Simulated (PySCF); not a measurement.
# 4-(methylthio)benzoyl fluoride (3d) (C₈H₇FOS): NMR shifts in solvents, part 2 of 2

PySCF 2.14.0. Atoms count from 0. The steps go on from the part before.

### Step 5. Nuclear shieldings: PBE0/pcSseg-1 in tetrahydrofuran

Job settings and geometry (Å):

```
{"job": {"kind": "nmr", "xc": "PBE0", "basis": "pcSseg-1", "solvent": "tetrahydrofuran", "pop": false}, "charge": 0, "multiplicity": 1}
C      3.174001     1.192647     0.670976
S      2.396957    -0.269120     1.372242
C      0.798217    -0.269177     0.656646
C      0.326463     0.706195    -0.235677
C     -0.959142     0.613699    -0.749999
C     -1.797759    -0.446469    -0.389131
C     -3.148942    -0.494179    -0.968102
O     -3.638549     0.277790    -1.726276
F     -3.846988    -1.563144    -0.544305
C     -1.329056    -1.420695     0.503870
C     -0.047395    -1.333303     1.019933
H      3.249208     1.127780    -0.424134
H      4.187826     1.215768     1.092903
H      2.649356     2.113711     0.963378
H      0.958733     1.542721    -0.533360
H     -1.336117     1.367295    -1.444834
H     -1.979499    -2.249022     0.788095
H      0.314212    -2.095793     1.714112
```

Level: GIAO PBE0/pcSseg-1 NMR shielding, non-relativistic, IEF-PCM tetrahydrofuran.

Standard output:

```text
coarse grid: 16824 points
cycle   1  E = -881.3753531582  dE =  1.937e+00  |g| = 8.787e-01  |ddm| = 4.375e+00
cycle   2  E = -881.0653685549  dE =  3.100e-01  |g| = 1.581e+00  |ddm| = 1.902e+00
cycle   3  E = -881.5122532313  dE = -4.469e-01  |g| = 2.060e-01  |ddm| = 1.360e+00
cycle   4  E = -881.5192917203  dE = -7.038e-03  |g| = 7.214e-02  |ddm| = 2.187e-01
cycle   5  E = -881.5200785689  dE = -7.868e-04  |g| = 1.544e-02  |ddm| = 5.889e-02
cycle   6  E = -881.5201302648  dE = -5.170e-05  |g| = 4.761e-03  |ddm| = 2.032e-02
cycle   7  E = -881.5201350953  dE = -4.830e-06  |g| = 1.565e-03  |ddm| = 5.874e-03
final grid: 161832 points
cycle   8  E = -881.6048757459  dE = -3.370e-05  |g| = 1.340e-02  |ddm| = 6.225e-02
cycle   9  E = -881.6048206638  dE =  5.508e-05  |g| = 2.154e-02  |ddm| = 3.144e-02
cycle  10  E = -881.6049136489  dE = -9.299e-05  |g| = 2.777e-03  |ddm| = 1.937e-02
cycle  11  E = -881.6049151306  dE = -1.482e-06  |g| = 2.856e-04  |ddm| = 2.357e-03
cycle  12  E = -881.6049151416  dE = -1.105e-08  |g| = 1.530e-04  |ddm| = 4.418e-04
cycle  13  E = -881.6049151460  dE = -4.387e-09  |g| = 4.790e-05  |ddm| = 1.708e-04
cycle  14  E = -881.6049151465  dE = -5.630e-10  |g| = 1.394e-05  |ddm| = 5.814e-05
converged SCF energy = -881.6049151465

GIAO shielding tensors (ppm)
atom      isotropic    diamagn.    paramagn.     s11        s22        s33       span
  0 C      167.735     251.108     -83.373    160.025    160.868    182.312     22.287
  1 S      472.815    1056.416    -583.602    308.293    413.991    696.160    387.867
  2 C       24.815     262.841    -238.026    -59.193    -20.528    154.166    213.360
  3 C       57.621     253.500    -195.879    -45.434     40.216    178.080    223.513
  4 C       44.331     252.187    -207.856    -65.556     23.094    175.456    241.012
  5 C       61.697     265.017    -203.320    -23.836     50.668    158.258    182.095
  6 C       19.479     248.655    -229.176    -87.459     44.889    101.007    188.466
  7 O      -57.708     403.752    -461.460   -292.890   -158.937    278.703    571.593
  8 F      168.129     475.796    -307.667    -49.267    254.887    298.767    348.034
  9 C       47.913     248.579    -200.667    -53.805     22.345    175.199    229.004
 10 C       53.221     250.735    -197.514    -47.523     42.545    164.641    212.164
 11 H       28.714      30.200      -1.486     24.148     26.099     35.894     11.746
 12 H       28.778      26.101       2.677     23.327     26.010     36.996     13.669
 13 H       28.690      29.971      -1.280     24.117     26.034     35.919     11.802
 14 H       23.912      34.731     -10.819     18.634     22.827     30.274     11.640
 15 H       22.886      32.880      -9.994     18.591     22.666     27.399      8.808
 16 H       23.179      30.422      -7.243     18.716     23.345     27.475      8.758
 17 H       23.652      30.763      -7.111     18.961     23.177     28.818      9.857
```

Wall time 36 s (1 thread of Arm Neoverse V2, shared host); peak memory 1.3 GiB.

This run: δ C6 165.8, C2 160.5, C4 139.2, C3 129.9, H15 8.21, H14 7.46 ppm (means over like atoms).

### Step 6. Nuclear shieldings: WP04/pcSseg-1 in chloroform

Settings changed since step 5:

```diff
@@ -1,2 +1,2 @@
-{"job": {"kind": "nmr", "xc": "PBE0", "basis": "pcSseg-1", "solvent": "tetrahydrofuran", "pop": false}, "charge": 0, "multiplicity": 1}
+{"job": {"kind": "nmr", "xc": "WP04", "basis": "pcSseg-1", "solvent": "chloroform", "pop": false}, "charge": 0, "multiplicity": 1}
 C      3.174001     1.192647     0.670976
```

Level: GIAO WP04/pcSseg-1 NMR shielding, non-relativistic, IEF-PCM chloroform.

Standard output:

```text
coarse grid: 16824 points
cycle   1  E = -896.3952997914  dE =  1.761e+00  |g| = 1.299e+00  |ddm| = 4.525e+00
cycle   2  E = -895.6111670576  dE =  7.841e-01  |g| = 2.385e+00  |ddm| = 2.862e+00
cycle   3  E = -896.6452093555  dE = -1.034e+00  |g| = 4.757e-01  |ddm| = 2.201e+00
cycle   4  E = -896.6859850977  dE = -4.078e-02  |g| = 1.505e-01  |ddm| = 4.667e-01
cycle   5  E = -896.6891602370  dE = -3.175e-03  |g| = 4.728e-02  |ddm| = 1.285e-01
cycle   6  E = -896.6895993909  dE = -4.392e-04  |g| = 1.209e-02  |ddm| = 5.459e-02
cycle   7  E = -896.6896300502  dE = -3.066e-05  |g| = 4.621e-03  |ddm| = 1.492e-02
cycle   8  E = -896.6896344859  dE = -4.436e-06  |g| = 1.543e-03  |ddm| = 4.627e-03
final grid: 161832 points
cycle   9  E = -896.8096659761  dE = -6.368e-05  |g| = 1.162e-02  |ddm| = 8.470e-02
cycle  10  E = -896.8096057484  dE =  6.023e-05  |g| = 2.063e-02  |ddm| = 2.687e-02
cycle  11  E = -896.8096940110  dE = -8.826e-05  |g| = 3.336e-03  |ddm| = 1.768e-02
cycle  12  E = -896.8096962800  dE = -2.269e-06  |g| = 5.554e-04  |ddm| = 2.792e-03
cycle  13  E = -896.8096963306  dE = -5.061e-08  |g| = 1.839e-04  |ddm| = 6.625e-04
cycle  14  E = -896.8096963351  dE = -4.537e-09  |g| = 8.459e-05  |ddm| = 1.976e-04
cycle  15  E = -896.8096963367  dE = -1.536e-09  |g| = 2.048e-05  |ddm| = 9.031e-05
cycle  16  E = -896.8096963368  dE = -8.617e-11  |g| = 9.587e-06  |ddm| = 2.359e-05
converged SCF energy = -896.8096963368

GIAO shielding tensors (ppm)
atom      isotropic    diamagn.    paramagn.     s11        s22        s33       span
  0 C      152.086     250.834     -98.748    143.469    143.770    169.018     25.549
  1 S      401.383    1060.388    -659.005    231.757    349.408    622.985    391.229
  2 C        9.732     263.327    -253.595    -70.549    -38.916    138.661    209.209
  3 C       44.866     255.731    -210.865    -58.886     30.415    163.070    221.956
  4 C       32.385     254.303    -221.917    -76.983     12.610    161.530    238.513
  5 C       48.607     263.462    -214.855    -34.225     36.100    143.946    178.171
  6 C        6.590     251.717    -245.127   -102.700     29.908     92.563    195.263
  7 O      -61.050     404.915    -465.965   -291.106   -159.300    267.256    558.363
  8 F      171.803     477.744    -305.941    -41.053    254.520    301.941    342.994
  9 C       35.992     250.029    -214.037    -65.222     11.352    161.846    227.068
 10 C       41.223     252.418    -211.196    -60.793     32.114    152.346    213.138
 11 H       28.989      31.223      -2.234     24.902     26.573     35.492     10.589
 12 H       29.220      25.334       3.886     24.272     26.628     36.760     12.488
 13 H       28.970      30.874      -1.904     24.878     26.517     35.514     10.636
 14 H       24.535      36.537     -12.003     19.522     23.209     30.873     11.351
 15 H       23.545      33.858     -10.313     19.449     23.082     28.103      8.653
 16 H       23.821      30.817      -6.996     19.570     23.688     28.204      8.634
 17 H       24.324      31.423      -7.099     19.926     23.541     29.505      9.579
```

Wall time 38 s (1 thread of Arm Neoverse V2, shared host); peak memory 1.3 GiB.

This run: δ C6 166.5, C2 163.4, C4 138.9, C3 130.1, H15 7.87, H14 7.12 ppm (means over like atoms).

### Step 7. Shielding tensors: wB97X-D/pcSseg-1 in chloroform

Settings changed since step 6:

```diff
@@ -1,2 +1,2 @@
-{"job": {"kind": "nmr", "xc": "WP04", "basis": "pcSseg-1", "solvent": "chloroform", "pop": false}, "charge": 0, "multiplicity": 1}
+{"job": {"kind": "nmr", "xc": "wB97X-D", "basis": "pcSseg-1", "solvent": "chloroform", "pop": false}, "charge": 0, "multiplicity": 1}
 C      3.174001     1.192647     0.670976
```

With the program's defaults for keys left out, this is: GIAO wB97X-D/pcSseg-1 NMR shielding, non-relativistic, IEF-PCM chloroform.

Standard output:

```text
coarse grid: 16824 points
cycle   1  E = -881.8475639538  dE =  2.320e+00  |g| = 9.509e-01  |ddm| = 4.299e+00
cycle   2  E = -881.7360589790  dE =  1.115e-01  |g| = 1.312e+00  |ddm| = 1.645e+00
cycle   3  E = -882.0239312652  dE = -2.879e-01  |g| = 1.186e-01  |ddm| = 9.777e-01
cycle   4  E = -882.0258721064  dE = -1.941e-03  |g| = 7.075e-02  |ddm| = 1.421e-01
cycle   5  E = -882.0266838928  dE = -8.118e-04  |g| = 9.563e-03  |ddm| = 6.096e-02
cycle   6  E = -882.0267096793  dE = -2.579e-05  |g| = 4.135e-03  |ddm| = 1.842e-02
cycle   7  E = -882.0267147782  dE = -5.099e-06  |g| = 1.093e-03  |ddm| = 5.840e-03
final grid: 161832 points
cycle   8  E = -882.1132552550  dE = -2.329e-04  |g| = 7.304e-03  |ddm| = 6.324e-02
cycle   9  E = -882.1132563719  dE = -1.117e-06  |g| = 7.530e-03  |ddm| = 1.348e-02
cycle  10  E = -882.1132645064  dE = -8.135e-06  |g| = 1.023e-03  |ddm| = 5.254e-03
cycle  11  E = -882.1132646800  dE = -1.736e-07  |g| = 5.033e-04  |ddm| = 1.841e-03
cycle  12  E = -882.1132647319  dE = -5.196e-08  |g| = 1.555e-04  |ddm| = 4.706e-04
cycle  13  E = -882.1132647385  dE = -6.598e-09  |g| = 5.347e-05  |ddm| = 2.535e-04
cycle  14  E = -882.1132647400  dE = -1.497e-09  |g| = 1.836e-05  |ddm| = 1.208e-04
cycle  15  E = -882.1132647404  dE = -3.272e-10  |g| = 6.484e-06  |ddm| = 6.492e-05
converged SCF energy = -882.1132647404

GIAO shielding tensors (ppm)
atom      isotropic    diamagn.    paramagn.     s11        s22        s33       span
  0 C      168.050     250.842     -82.792    160.592    161.998    181.561     20.969
  1 S      483.448    1056.656    -573.207    313.989    410.756    725.601    411.612
  2 C       23.678     263.026    -239.348    -65.747    -19.062    155.844    221.591
  3 C       57.105     254.596    -197.492    -47.682     41.281    177.714    225.396
  4 C       42.486     252.921    -210.435    -69.781     21.411    175.829    245.609
  5 C       60.271     265.135    -204.864    -28.369     51.521    157.659    186.028
  6 C       18.528     249.224    -230.696    -90.965     44.546    102.003    192.967
  7 O      -60.677     404.126    -464.803   -300.020   -161.535    279.525    579.546
  8 F      170.964     475.851    -304.887    -46.741    255.232    304.400    351.140
  9 C       45.965     249.714    -203.749    -58.437     20.679    175.653    234.090
 10 C       52.711     251.846    -199.136    -50.002     43.175    164.959    214.961
 11 H       28.869      30.419      -1.551     24.316     26.312     35.978     11.662
 12 H       28.968      26.142       2.826     23.481     26.181     37.243     13.762
 13 H       28.846      30.175      -1.330     24.287     26.246     36.003     11.716
 14 H       24.051      35.048     -10.997     18.761     22.962     30.430     11.669
 15 H       22.941      32.956     -10.015     18.654     22.676     27.494      8.840
 16 H       23.244      30.423      -7.178     18.818     23.339     27.576      8.758
 17 H       23.775      30.914      -7.139     19.058     23.266     29.001      9.943
```

It took 52 s on 1 thread of Arm Neoverse V2, shared host; peak memory 1.4 GiB.

In short: δ C6 166.7, C2 161.6, C4 141.1, C3 130.4, H15 8.27, H14 7.45 ppm (means over like atoms).

### Step 8. Side by side: NMR shifts

Shifts (ppm) of some atoms, chosen among heavy atoms and hydrogens apart, means over like atoms, with basis size and wall time:

```tsv
run	C2	C0	H15	H14	S1	O7	F8	functions	time
PBE0/pcSseg-1 in benzene	159.1	17.3	8.17	7.32	22	407.0	11.5	229	44 s
PBE0/pcSseg-1 in chloroform	160.1	17.5	8.20	7.42	22	401.6	11.7	229	37 s
PBE0/pcSseg-1 in tetrahydrofuran	160.5	17.5	8.21	7.46	23	399.5	11.8	229	36 s
WP04/pcSseg-1 in chloroform	163.4	21.0	7.87	7.12	61	385.9	8.2	229	38 s
wB97X-D/pcSseg-1 in chloroform	161.6	17.2	8.27	7.45	10	400.3	18.5	229	52 s
```

### Step 9. What came out

This closing draws on all 2 parts.

```
                                                                        quantity                                        value
                                                                     point group                                           Cs
                                            rotational constants (main isotopes)                         3.07, 0.44, 0.39 GHz
13C shifts against TMS (PBE0/pcSseg-1, benzene, means over atoms taken as alike)  164.6, 159.1, 138.7, 128.9, 123.7, 17.3 ppm
 1H shifts against TMS (PBE0/pcSseg-1, benzene, means over atoms taken as alike)                         8.17, 7.32, 2.43 ppm
                                 33S shifts against CS2 (PBE0/pcSseg-1, benzene)                                       22 ppm
                                 17O shifts against H2O (PBE0/pcSseg-1, benzene)                                    407.0 ppm
                               19F shifts against CFCl3 (PBE0/pcSseg-1, benzene)                                     11.5 ppm
                                   range of the shift of O7 (PBE0/pcSseg-1 runs)                           399.5 to 407.0 ppm
```

In words: Over 8 steps the energy fell by 0.268 eV; of the close pairs, C0–H12 changed most, 1.036 to 1.098 Å. At PBE0/pcSseg-1: Shielding is most anisotropic at O7 (span 588 ppm, paramagnetic term -472 ppm). NICS(1)zz of -24 ppm above the planar ring from C2 marks a diatropic (aromatic) ring current. At one level, PBE0/pcSseg-1: In ppm, O7 moves most: its shift spreads over 7.5 ppm, from 399.5 (PBE0/pcSseg-1 in tetrahydrofuran) to 407.0 (PBE0/pcSseg-1 in benzene).
